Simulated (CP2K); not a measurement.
# C8H6BF3Se (SMILES CC#CB1C=CC=C(C(F)(F)F)[Se]1): GFN2-xTB

What is the vertical electron affinity of C8H6BF3Se at GFN2-xTB? 

The calculation is run with CP2K 2026.2.

3 further runs of the same task are left out: 3 set aside as unsound or not needed.

### Step 1. Starting point

C8H6BF3Se: 19 atoms, total charge 0, spin state singlet. SMILES: `CC#CB1C=CC=C(C(F)(F)F)[Se]1`. The shape comes from GFN2-xTB, which is rough for such elements, and wasn't checked as a minimum.

Some bond lengths: C1–C2 1.443 Å, C2–C3 1.209 Å, C3–B4 1.501 Å, B4–C5 1.523 Å, C5–C6 1.360 Å, C6–C7 1.419 Å, C7–C8 1.357 Å, C8–C9 1.497 Å, C9–F10 1.342 Å, C9–F11 1.348 Å, C9–F12 1.342 Å, B4–Se13 1.927 Å, C8–Se13 1.864 Å, C1–H14 1.090 Å, C1–H15 1.090 Å, C1–H16 1.090 Å. Some angles: C1–C2–C3 179.8°, C2–C3–B4 179.1°, C3–B4–C5 122.2°, C3–B4–Se13 118.5°, C5–B4–Se13 119.3°, B4–C5–C6 125.5°, C5–C6–C7 125.0°, C6–C7–C8 125.4°, C7–C8–C9 118.9°, C7–C8–Se13 126.5°.

### Step 2. Energy and forces at GFN2-xTB

The input, run.inp:

```
&FORCE_EVAL
  METHOD QUICKSTEP
  &DFT
    &QS
      METHOD XTB
      EPS_DEFAULT 1.0E-10
      &XTB
        GFN_TYPE TBLITE
        &TBLITE
          METHOD GFN2
        &END TBLITE
        CHECK_ATOMIC_CHARGES F
      &END XTB
    &END QS
    &POISSON
      PERIODIC NONE
      POISSON_SOLVER ANALYTIC
    &END POISSON
    &SCF
      SCF_GUESS ATOMIC
      EPS_SCF 1.0E-07
      MAX_SCF 150
      ADDED_MOS 4
      &DIAGONALIZATION
        ALGORITHM STANDARD
      &END DIAGONALIZATION
      &MIXING
        METHOD DIRECT_P_MIXING
        ALPHA 0.4
      &END MIXING
      &SMEAR ON
        METHOD FERMI_DIRAC
        ELECTRONIC_TEMPERATURE [K] 300
      &END SMEAR
    &END SCF
    &PRINT
      &MOMENTS
        PERIODIC F
        REFERENCE COM
        MAX_MOMENT 1
      &END MOMENTS
      &MO ON
        ENERGIES T
        OCCUPATION_NUMBERS T
        NDIGITS 6
        &EACH
          QS_SCF 0
        &END EACH
        ADD_LAST NUMERIC
      &END MO
      &HIRSHFELD OFF
      &END HIRSHFELD
    &END PRINT
  &END DFT
  &SUBSYS
    &CELL
      ABC 19.7 15.4 12
      PERIODIC NONE
    &END CELL
    &COORD
      C     -4.691370     0.539980     0.007390
      C     -3.265670     0.318170    -0.005360
      C     -2.071410     0.132400    -0.011400
      B     -0.592080    -0.120970    -0.016380
      C     -0.009070    -1.527790    -0.007130
      C      1.316260    -1.833670    -0.003080
      C      2.371230    -0.884390    -0.009600
      C      2.215590     0.463920    -0.031270
      C      3.433200     1.334320     0.000980
      F      4.453100     0.840000    -0.718430
      F      3.908390     1.497310     1.251970
      F      3.194080     2.567540    -0.470330
      Se     0.600050     1.392940    -0.033100
      H     -4.930800     1.477850    -0.493630
      H     -5.044170     0.591640     1.037610
      H     -5.204180    -0.277700    -0.499210
      H     -0.692390    -2.369090    -0.000920
      H      1.626540    -2.871230     0.006930
      H      3.382720    -1.271230    -0.005040
    &END COORD
    &TOPOLOGY
      &CENTER_COORDINATES
      &END CENTER_COORDINATES
    &END TOPOLOGY
  &END SUBSYS
  &PRINT
    &FORCES ON
    &END FORCES
  &END PRINT
&END FORCE_EVAL

&GLOBAL
  PROJECT run
  RUN_TYPE ENERGY_FORCE
  PRINT_LEVEL MEDIUM
&END GLOBAL
```

On the command line:

```console
$ OMP_NUM_THREADS=1 cp2k.psmp -i run.inp -o run.out
```

Output:

```text
CP2K| version string:                                       CP2K version 2026.2
[...]
 GLOBAL| Method name                                                        CP2K
[...]
 GLOBAL| Run type                                                   ENERGY_FORCE
[...]
                             - Atoms:                                         19
[...]
                             - Spherical basis functions:                     63
[...]
 Number of electrons:                                                         68
[...]
  *** SCF run converged in    20 steps ***
[...]
  Fermi energy:                                                -0.33051168003423
[...]
 TB_DIPOLE| Moment [Debye]         -4.49259898      -1.80705169      -0.08565091
 TB_DIPOLE| Derivative [a.u.]       0.00000000       0.00000000       0.00000000
[...]
 ENERGY| Total FORCE_EVAL ( QS ) energy [hartree]            -38.732909740907090
 FORCES| Atomic forces [hartree/bohr]
 FORCES|   Atom     x               y               z               |f|
 FORCES|      1 -4.35534840E-05 -3.02173139E-05 -6.34674244E-05   8.26928412E-05
 FORCES|      2  6.95082611E-06  1.44526702E-05  9.38781904E-05   9.52381662E-05
 FORCES|      3  5.23269020E-06 -4.78267357E-06 -7.41130205E-05   7.44512916E-05
 FORCES|      4  3.08123200E-06 -2.14268744E-05  3.60297970E-05   4.20327397E-05
 FORCES|      5 -3.41459134E-06 -3.21856083E-06  1.60237764E-05   1.66967056E-05
 FORCES|      6 -3.36490633E-05 -2.92210519E-08  1.62095509E-05   3.73498307E-05
 FORCES|      7  3.57679704E-05 -3.62271615E-06 -3.07300054E-05   4.72948729E-05
 FORCES|      8 -6.04283530E-06  5.26786334E-06 -1.18288896E-06   8.10342329E-06
 FORCES|      9  3.16406469E-06 -2.39242436E-05  1.22707599E-04   1.25058129E-04
 FORCES|     10  2.00386058E-08 -7.05971318E-06 -3.12355290E-05   3.20234012E-05
 FORCES|     11 -1.89235394E-05  1.02051832E-05 -6.20270675E-05   6.56475682E-05
 FORCES|     12 -4.80705546E-06  2.22778067E-05 -2.34418535E-05   3.26944789E-05
 FORCES|     13  8.17444135E-06  2.85807438E-06  1.08426089E-05   1.38763197E-05
[...]
```

It took 1.4 s on 1 thread of Intel Xeon Platinum 8259CL at 2.50GHz (Skylake/Cascade Lake), shared host; peak memory 0.19 GiB.

### Step 3. The doublet anion, same level

The input, job.inp:

```
&GLOBAL
   PROJECT job
   RUN_TYPE ENERGY_FORCE
   PRINT_LEVEL MEDIUM
&END GLOBAL

&FORCE_EVAL
   METHOD QS
   &DFT
      CHARGE -1
      MULTIPLICITY 2
      SPIN_POLARIZED T
      &QS
         METHOD XTB
         EPS_DEFAULT 1.0E-10
         &XTB
            GFN_TYPE TBLITE
            &TBLITE
               METHOD GFN2
            &END TBLITE
            CHECK_ATOMIC_CHARGES F
         &END XTB
      &END QS
      # isolated system
      &POISSON
         PERIODIC NONE
         POISSON_SOLVER ANALYTIC
      &END POISSON
      &SCF
         SCF_GUESS ATOMIC
         EPS_SCF 1.0E-07
         MAX_SCF 150
         ADDED_MOS 8
         &DIAGONALIZATION
            ALGORITHM STANDARD
         &END DIAGONALIZATION
         &MIXING
            METHOD DIRECT_P_MIXING
            ALPHA 0.4
         &END MIXING
         &SMEAR ON
            METHOD FERMI_DIRAC
            ELECTRONIC_TEMPERATURE [K] 300
            FIXED_MAGNETIC_MOMENT 1.0
         &END SMEAR
      &END SCF
      &PRINT
         &MOMENTS
            PERIODIC F
            REFERENCE COM
            MAX_MOMENT 1
         &END MOMENTS
         &MO ON
            ENERGIES T
            OCCUPATION_NUMBERS T
            NDIGITS 6
            &EACH
               QS_SCF 0
            &END EACH
            ADD_LAST NUMERIC
         &END MO
         &HIRSHFELD OFF
         &END HIRSHFELD
      &END PRINT
   &END DFT
   # atoms, cell and kinds
   &SUBSYS
      # box in angstrom
      &CELL
         ABC [angstrom] 19.7 15.4 12
         PERIODIC NONE
      &END CELL
      &COORD
         C     -4.691370     0.539980     0.007390
         C     -3.265670     0.318170    -0.005360
         C     -2.071410     0.132400    -0.011400
         B     -0.592080    -0.120970    -0.016380
         C     -0.009070    -1.527790    -0.007130
         C      1.316260    -1.833670    -0.003080
         C      2.371230    -0.884390    -0.009600
         C      2.215590     0.463920    -0.031270
         C      3.433200     1.334320     0.000980
         F      4.453100     0.840000    -0.718430
         F      3.908390     1.497310     1.251970
         F      3.194080     2.567540    -0.470330
         Se     0.600050     1.392940    -0.033100
         H     -4.930800     1.477850    -0.493630
         H     -5.044170     0.591640     1.037610
         H     -5.204180    -0.277700    -0.499210
         H     -0.692390    -2.369090    -0.000920
         H      1.626540    -2.871230     0.006930
         H      3.382720    -1.271230    -0.005040
      &END COORD
      &TOPOLOGY
         &CENTER_COORDINATES
         &END CENTER_COORDINATES
      &END TOPOLOGY
   &END SUBSYS
   &PRINT
      &FORCES ON
      &END FORCES
   &END PRINT
&END FORCE_EVAL
```

On the command line:

```console
$ OMP_NUM_THREADS=1 cp2k.psmp job.inp > job.out
```

Output:

```text
CP2K| version string:                                       CP2K version 2026.2
[...]
 GLOBAL| Method name                                                        CP2K
[...]
 GLOBAL| Run type                                                   ENERGY_FORCE
[...]
                             - Atoms:                                         19
[...]
                             - Spherical basis functions:                     63
[...]
 Number of electrons:                                                         35
[...]
  *** SCF run converged in    22 steps ***
[...]
  Fermi energy:                                                -0.11993132261811
[...]
 TB_DIPOLE| Moment [Debye]         -1.33431027       1.17480500      -0.12050871
 TB_DIPOLE| Derivative [a.u.]       0.00000000       0.00000000       0.00000000
[...]
 ENERGY| Total FORCE_EVAL ( QS ) energy [hartree]            -38.941040074312134
 FORCES| Atomic forces [hartree/bohr]
 FORCES|   Atom     x               y               z               |f|
 FORCES|      1 -3.42250646E-03  4.95916606E-04  6.82897351E-04   3.52502943E-03
 FORCES|      2  5.95044916E-03 -7.16281263E-04 -5.57296451E-04   6.01925937E-03
 FORCES|      3 -1.60732034E-03  1.18194831E-04 -7.87375011E-05   1.61358244E-03
 FORCES|      4  1.40352682E-03 -3.49160114E-02  3.79184602E-04   3.49462662E-02
 FORCES|      5 -3.70602271E-02  2.94395786E-02 -3.18927463E-04   4.73312891E-02
 FORCES|      6  4.56188929E-02  5.17195626E-03 -3.33058793E-05   4.59111493E-02
 FORCES|      7 -1.60218673E-02 -3.41777784E-02  9.29953341E-04   3.77582518E-02
 FORCES|      8  2.15017999E-02  1.59461042E-02 -3.04714479E-03   2.69423594E-02
 FORCES|      9 -3.23593225E-02 -1.52485064E-02 -3.91831508E-03   3.59860514E-02
 FORCES|     10  1.09601426E-02 -1.93276145E-04 -2.97861317E-03   1.13593230E-02
 FORCES|     11  1.12106557E-02  5.17991521E-03  9.59725336E-03   1.56402556E-02
 FORCES|     12  4.91354365E-03  7.42293891E-03 -9.13257741E-04   8.94857380E-03
 FORCES|     13 -5.95965953E-03  2.66167801E-02  1.29887392E-04   2.72761324E-02
[...]
```

Run time: 1.5 s. Hardware: 1 thread of Intel Xeon Platinum 8259CL at 2.50GHz (Skylake/Cascade Lake), shared host; peak memory 0.19 GiB.

### Step 4. Summary of results

Level: GFN2-xTB.

| quantity | value |
| --- | --- |
| singlet C8H6BF3Se: total energy | -38.73291 Eh |
| singlet C8H6BF3Se: dipole moment (from atomic charges alone) | 4.84 D |
| singlet C8H6BF3Se: HOMO energy | -10.63 eV |
| singlet C8H6BF3Se: LUMO energy | -8.13 eV |
| singlet C8H6BF3Se: HOMO–LUMO gap | 2.49 eV |
| singlet C8H6BF3Se: dispersion energy | -44.98 kJ/mol |
| singlet C8H6BF3Se: largest force on an atom | 0.006 eV/Å |
| doublet anion: total energy | -38.94104 Eh |
| doublet anion: HOMO energy (highest over α and β) | -3.21 eV |
| doublet anion: LUMO energy (lowest over α and β) | -3.02 eV |
| doublet anion: dispersion energy | -48.02 kJ/mol |
| doublet anion: largest force on an atom | 2.434 eV/Å |
| vertical electron affinity (to the doublet anion) | 5.664 eV |

At fixed nuclei the extra electron is bound by 5.66 eV (131 kcal/mol). A minimal valence basis can't be trusted even for the sign of an electron affinity. No empirical shift is applied, and without it xTB methods put this difference several eV too high. The dipole (singlet C8H6BF3Se) comes from point charges on the atoms alone, without atomic dipoles, so it is partial.
